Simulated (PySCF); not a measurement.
# AtO: the SCF solver's settings

Aim: find out which solver settings change the answer for AtO.

Computed with PySCF 2.14.0. Level: method and basis as typed in the scripts.

3 further runs of the same task are left out: 1 for a known fault of the program, 2 that didn't finish.

### 1 Starting geometry

AtO: 2 atoms, charge 0, spin multiplicity 2.

Bond lengths: At1–O2 1.924 Å.

### 2 The run that the others are compared with

Contents of input.py:

```python
from pyscf import gto, scf

mol = gto.M(
    atom='At 0 0 0; O 0 0 1.924',
    basis='jorge-dzp',
    charge=0,
    spin=1,
    verbose=4,
)
mf = scf.ROHF(mol)
mf.kernel()
mf.nuc_grad_method().kernel()
mf.dip_moment()
print('orbital energies (hartree):', mf.mo_energy[..., max(0, mol.nelec[1]-3):mol.nelec[0]+3].round(4))
```

Command:

```bash
> OMP_NUM_THREADS=1 python input.py
```

Its log is not repeated here.

In short: E(SCF) = -21326.972128 Eh, μ = 2.22 D, gradient on the second atom -0.0662 Eh/bohr.

No relativity is included for the heavy element. The bond length is a typed value, not an optimised one.

### 3 Initial guess atom

Variant 1 changes initial guess: minao → atom.

input.py: that of step 2 with these lines changed.

```diff
@@ -10,2 +10,3 @@
 mf = scf.ROHF(mol)
+mf.init_guess = 'atom'
 mf.kernel()
```

Command:

```bash
> OMP_NUM_THREADS=1 python input.py
```

Log:

```text
PySCF version 2.14.0

[INPUT] verbose = 4
[INPUT] num. atoms = 2
[INPUT] num. electrons = 93
[INPUT] charge = 0
[INPUT] spin (= nelec alpha-beta = 2S) = 1
[INPUT] symmetry False subgroup None
[INPUT] Mole.unit = angstrom
[INPUT] Symbol           X                Y                Z      unit          X                Y                Z       unit  Magmom
[INPUT]  1 At     0.000000000000   0.000000000000   0.000000000000 AA    0.000000000000   0.000000000000   0.000000000000 Bohr   0.0
[INPUT]  2 O      0.000000000000   0.000000000000   1.924000000000 AA    0.000000000000   0.000000000000   3.635833063663 Bohr   0.0

nuclear repulsion = 187.027288682744
number of shells = 28
number of NR pGTOs = 177
number of NR cGTOs = 78
basis = jorge-dzp
ecp = {}

******** <class 'pyscf.scf.rohf.ROHF'> ********
method = ROHF
initial guess = atom
damping factor = 0
level_shift factor = 0
DIIS = <class 'pyscf.scf.diis.CDIIS'>
diis_start_cycle = 1
diis_space = 8
diis_damp = 0
SCF conv_tol = 1e-09
SCF conv_tol_grad = None
SCF max_cycles = 50
direct_scf = True
direct_scf_tol = 1e-13
num. doubly occ = 46  num. singly occ = 1
Set gradient conv threshold to 3.16228e-05
Initial guess from the superposition of atomic densities.
Spherically averaged atomic HF for {'O', 'At'}

******** <class 'pyscf.scf.atom_hf.AtomSphAverageRHF'> ********
method = AtomSphAverageRHF
initial guess = minao
damping factor = 0
level_shift factor = 0
DIIS = <class 'pyscf.scf.diis.CDIIS'>
diis_start_cycle = 1
diis_space = 8
diis_damp = 0
SCF conv_tol = 1e-09
SCF conv_tol_grad = None
SCF max_cycles = 50
direct_scf = True
direct_scf_tol = 1e-13
atom = At
Set gradient conv threshold to 3.16228e-05
Initial guess from minao.
init E= -20025.7903695014
cycle= 1 E= -21251.9623195468  delta_E= -1.23e+03  |g|=    0  |ddm|= 7.04
cycle= 2 E= -21252.0534848768  delta_E= -0.0912  |g|=    0  |ddm|=  1.5
cycle= 3 E= -21252.0551311773  delta_E= -0.00165  |g|=    0  |ddm|= 0.184
cycle= 4 E= -21252.0552837331  delta_E= -0.000153  |g|=    0  |ddm|= 0.0802
cycle= 5 E= -21252.0552871629  delta_E= -3.43e-06  |g|=    0  |ddm|= 0.00578
cycle= 6 E= -21252.0552872164  delta_E= -5.34e-08  |g|=    0  |ddm|= 0.00295
cycle= 7 E= -21252.0552872165  delta_E= -1.56e-10  |g|=    0  |ddm|= 6.18e-05
Extra cycle  E= -21252.0552872164  delta_E= 1.2e-10  |g|=    0  |ddm|= 1.77e-06
Atomic HF for atom  At  converged. SCF energy = -21252.0552872164

******** <class 'pyscf.scf.atom_hf.AtomSphAverageRHF'> ********
method = AtomSphAverageRHF
initial guess = minao
damping factor = 0
level_shift factor = 0
DIIS = <class 'pyscf.scf.diis.CDIIS'>
diis_start_cycle = 1
diis_space = 8
diis_damp = 0
SCF conv_tol = 1e-09
SCF conv_tol_grad = None
SCF max_cycles = 50
direct_scf = True
direct_scf_tol = 1e-13
atom = O
Set gradient conv threshold to 3.16228e-05
Initial guess from minao.
init E= -74.2740362349288
cycle= 1 E= -74.2838431571816  delta_E= -0.00981  |g|=    0  |ddm|= 0.148
cycle= 2 E= -74.2844005787952  delta_E= -0.000557  |g|=    0  |ddm|= 0.0624
cycle= 3 E= -74.2845124999528  delta_E= -0.000112  |g|=    0  |ddm|= 0.0179
cycle= 4 E= -74.2845152995821  delta_E= -2.8e-06  |g|=    0  |ddm|= 0.00382
cycle= 5 E= -74.2845153001518  delta_E= -5.7e-10  |g|=    0  |ddm|= 4.31e-05
Extra cycle  E= -74.2845153001518  delta_E= -4.26e-14  |g|=    0  |ddm|= 8.34e-07
Atomic HF for atom  O  converged. SCF energy = -74.2845153001518

init E= -21327.020334869
  HOMO = -0.281475256644534  LUMO = -0.0736585448905629  gap/eV = 5.65498
cycle= 1 E= -21326.8002189811  delta_E= 0.22  |g|= 0.684  |ddm|=  1.7
  HOMO = -0.144242876421327  LUMO = 0.108252279026003  gap/eV = 6.87074
cycle= 2 E= -21326.7559234998  delta_E= 0.0443  |g|= 0.922  |ddm|= 1.34
  HOMO = -0.259159223330538  LUMO = 0.0610245805066381  gap/eV = 8.71265
cycle= 3 E= -21326.9392362684  delta_E= -0.183  |g|= 0.0741  |ddm|= 0.698
  HOMO = -0.219976500020911  LUMO = 0.0713513618102599  gap/eV = 7.92743
cycle= 4 E= -21326.9476768033  delta_E= -0.00844  |g|= 0.108  |ddm|= 0.179
  HOMO = -0.219609443865114  LUMO = 0.0679438787542068  gap/eV = 7.82472
cycle= 5 E= -21326.9557481386  delta_E= -0.00807  |g|= 0.102  |ddm|= 0.148
  HOMO = -0.23036071893093  LUMO = 0.0637295230384929  gap/eV = 8.00260
cycle= 6 E= -21326.9627334591  delta_E= -0.00699  |g|= 0.0884  |ddm|= 0.136
  HOMO = -0.254906940832303  LUMO = 0.0542338710940413  gap/eV = 8.41215
cycle= 7 E= -21326.9601706151  delta_E= 0.00256  |g|= 0.0746  |ddm|= 0.582
  HOMO = -0.234665218668884  LUMO = 0.0597379447717916  gap/eV = 8.01112
cycle= 8 E= -21326.9637109026  delta_E= -0.00354  |g|= 0.0423  |ddm|= 0.57
  HOMO = -0.229361712742154  LUMO = 0.0561765912667553  gap/eV = 7.76989
cycle= 9 E= -21326.9709230892  delta_E= -0.00721  |g|= 0.0198  |ddm|= 0.199
  HOMO = -0.242625989413016  LUMO = 0.0546539135012178  gap/eV = 8.08940
cycle= 10 E= -21326.9720824333  delta_E= -0.00116  |g|= 0.00485  |ddm|= 0.087
  HOMO = -0.243086348381759  LUMO = 0.054439445134939  gap/eV = 8.09609
cycle= 11 E= -21326.9721279841  delta_E= -4.56e-05  |g|= 0.00103  |ddm|= 0.0195
  HOMO = -0.243474905138703  LUMO = 0.0544210081174157  gap/eV = 8.10616
cycle= 12 E= -21326.9721273009  delta_E= 6.83e-07  |g|= 0.000713  |ddm|= 0.00257
  HOMO = -0.243203211969329  LUMO = 0.0544262512588229  gap/eV = 8.09891
cycle= 13 E= -21326.9721283436  delta_E= -1.04e-06  |g|= 0.000171  |ddm|= 0.00274
  HOMO = -0.243225327129208  LUMO = 0.0544276435532591  gap/eV = 8.09955
cycle= 14 E= -21326.9721283528  delta_E= -9.2e-09  |g|= 4.02e-05  |ddm|= 0.000243
  HOMO = -0.243220812297684  LUMO = 0.054426890249605  gap/eV = 8.09941
cycle= 15 E= -21326.9721283544  delta_E= -1.63e-09  |g|= 6.51e-06  |ddm|= 7.85e-05
  HOMO = -0.243223764137394  LUMO = 0.0544265312223597  gap/eV = 8.09948
cycle= 16 E= -21326.9721283545  delta_E= -6.18e-11  |g|= 1.43e-06  |ddm|= 2.2e-05
  HOMO = -0.243223692691661  LUMO = 0.0544266525238744  gap/eV = 8.09948
Extra cycle  E= -21326.9721283545  delta_E= 7.28e-12  |g|= 2.06e-06  |ddm|= 6.71e-06
converged SCF energy = -21326.9721283545

******** <class 'pyscf.grad.rohf.Gradients'> for <class 'pyscf.scf.rohf.ROHF'> ********
unit = Eh/Bohr
--------------- ROHF gradients ---------------
         x                y                z
0 At    -0.0000000000    -0.0000000000     0.0662232867
1 O     0.0000000000     0.0000000000    -0.0662232867
----------------------------------------------
Dipole moment(X, Y, Z, Debye): -0.00000, -0.00000, -2.22100
orbital energies (hartree): [-0.5457 -0.4214 -0.3624 -0.2432  0.0544  0.4486  0.4525]
```

Run time: 8.6 s. Hardware: 1 thread of Intel Xeon 6975P-C, shared host.

Outcome: E(SCF) = -21326.972128 Eh (no change), 16 cycles, μ = 2.22 D, gradient on the second atom -0.0662 Eh/bohr.

### 4 Initial guess 1e

Variant 2 changes initial guess: minao → 1e.

input.py: that of step 2 with these lines changed.

```diff
@@ -10,2 +10,3 @@
 mf = scf.ROHF(mol)
+mf.init_guess = '1e'
 mf.kernel()
```

Command:

```bash
> OMP_NUM_THREADS=1 python input.py
```

Log:

```text
[... 22 set-up lines left out, the same as in an earlier log ...]
initial guess = 1e
[... 13 set-up lines left out, the same as in an earlier log ...]
Initial guess from hcore.
  HOMO = -66.4655840885958  LUMO = -66.379653570477  gap/eV = 2.33829
init E= -20240.7484595011
  HOMO = 4.64599735737742  LUMO = 4.66135102151781  gap/eV = 0.41779
cycle= 1 E= -20555.0023480809  delta_E= -314  |g|=  107  |ddm|= 47.9
  HOMO = -10.1308668258669  LUMO = -8.89454834212733  gap/eV = 33.64194
cycle= 2 E= -21184.3156006374  delta_E= -629  |g|= 28.2  |ddm|= 32.1
  HOMO = -0.0272274953871761  LUMO = 0.0158314182115715  gap/eV = 1.17169
cycle= 3 E= -21191.2296235488  delta_E= -6.91  |g|= 14.2  |ddm|= 16.2
  HOMO = -1.71634888973802  LUMO = -1.67537846819762  gap/eV = 1.11486
cycle= 4 E= -21283.6988408235  delta_E= -92.5  |g|= 8.67  |ddm|= 14.8

WARN: HOMO 0.709126587902604 >= LUMO 0.0107108868027292

cycle= 5 E= -21323.6124788804  delta_E= -39.9  |g|= 3.56  |ddm|= 11.6
  HOMO = -0.050188941806864  LUMO = 0.0845955209998177  gap/eV = 3.66767
cycle= 6 E= -21326.4379907492  delta_E= -2.83  |g|= 1.45  |ddm|= 5.78
  HOMO = -0.235323931284666  LUMO = 0.049767092484176  gap/eV = 7.75772
cycle= 7 E= -21326.7377620912  delta_E= -0.3  |g|= 0.837  |ddm|= 1.22
  HOMO = -0.246417590260583  LUMO = 0.0869556600073693  gap/eV = 9.07155
cycle= 8 E= -21326.9183700454  delta_E= -0.181  |g|= 0.279  |ddm|= 1.14
  HOMO = -0.242406181613314  LUMO = 0.0630932790671306  gap/eV = 8.31306
cycle= 9 E= -21326.9356017227  delta_E= -0.0172  |g|= 0.0682  |ddm|= 0.222
  HOMO = -0.206699679284311  LUMO = 0.0726045666090371  gap/eV = 7.60026
cycle= 10 E= -21326.9469536721  delta_E= -0.0114  |g|= 0.134  |ddm|= 0.249
  HOMO = -0.232212534722056  LUMO = 0.0647456930904671  gap/eV = 8.08064
cycle= 11 E= -21326.9591206689  delta_E= -0.0122  |g|= 0.0828  |ddm|= 0.204
  HOMO = -0.238907438645201  LUMO = 0.0584810803216644  gap/eV = 8.09235
cycle= 12 E= -21326.9702059519  delta_E= -0.0111  |g|= 0.0555  |ddm|= 0.288
  HOMO = -0.251372514722966  LUMO = 0.0568084018698922  gap/eV = 8.38603
cycle= 13 E= -21326.9698437006  delta_E= 0.000362  |g|= 0.0253  |ddm|= 0.0842
  HOMO = -0.245754074556835  LUMO = 0.0537547744076523  gap/eV = 8.15005
cycle= 14 E= -21326.9706252008  delta_E= -0.000782  |g|= 0.0244  |ddm|= 0.253
  HOMO = -0.239586182750935  LUMO = 0.0550129402466322  gap/eV = 8.01645
cycle= 15 E= -21326.9719748248  delta_E= -0.00135  |g|= 0.00723  |ddm|= 0.143
  HOMO = -0.242800650565744  LUMO = 0.0544998246219492  gap/eV = 8.08996
cycle= 16 E= -21326.972122167  delta_E= -0.000147  |g|= 0.00149  |ddm|= 0.0296
  HOMO = -0.243306540639958  LUMO = 0.0544347414540454  gap/eV = 8.10195
cycle= 17 E= -21326.9721282428  delta_E= -6.08e-06  |g|= 0.000221  |ddm|= 0.00623
  HOMO = -0.243219265904198  LUMO = 0.054426206645509  gap/eV = 8.09935
cycle= 18 E= -21326.9721283532  delta_E= -1.1e-07  |g|= 4.28e-05  |ddm|= 0.00088
  HOMO = -0.243222585382533  LUMO = 0.0544274253231869  gap/eV = 8.09947
cycle= 19 E= -21326.9721283532  delta_E= 2.18e-11  |g|= 2.17e-05  |ddm|= 3.72e-05
  HOMO = -0.243217485579507  LUMO = 0.0544279664034377  gap/eV = 8.09935
Extra cycle  E= -21326.9721283538  delta_E= -6.33e-10  |g|= 4.02e-05  |ddm|= 0.000132
converged SCF energy = -21326.9721283538

******** <class 'pyscf.grad.rohf.Gradients'> for <class 'pyscf.scf.rohf.ROHF'> ********
unit = Eh/Bohr
--------------- ROHF gradients ---------------
         x                y                z
0 At    -0.0000000000    -0.0000000000     0.0662305643
1 O     0.0000000000     0.0000000000    -0.0662305643
----------------------------------------------
Dipole moment(X, Y, Z, Debye): -0.00000, -0.00000, -2.22073
orbital energies (hartree): [-0.5457 -0.4214 -0.3624 -0.2432  0.0544  0.4486  0.4525]
```

Run time: 8 s. Hardware: 1 thread of Intel Xeon 6975P-C, shared host.

This run: E(SCF) = -21326.972128 Eh (no change), 19 cycles, μ = 2.22 D, gradient on the second atom -0.0662 Eh/bohr.

(Continued in part 2 of 2.)
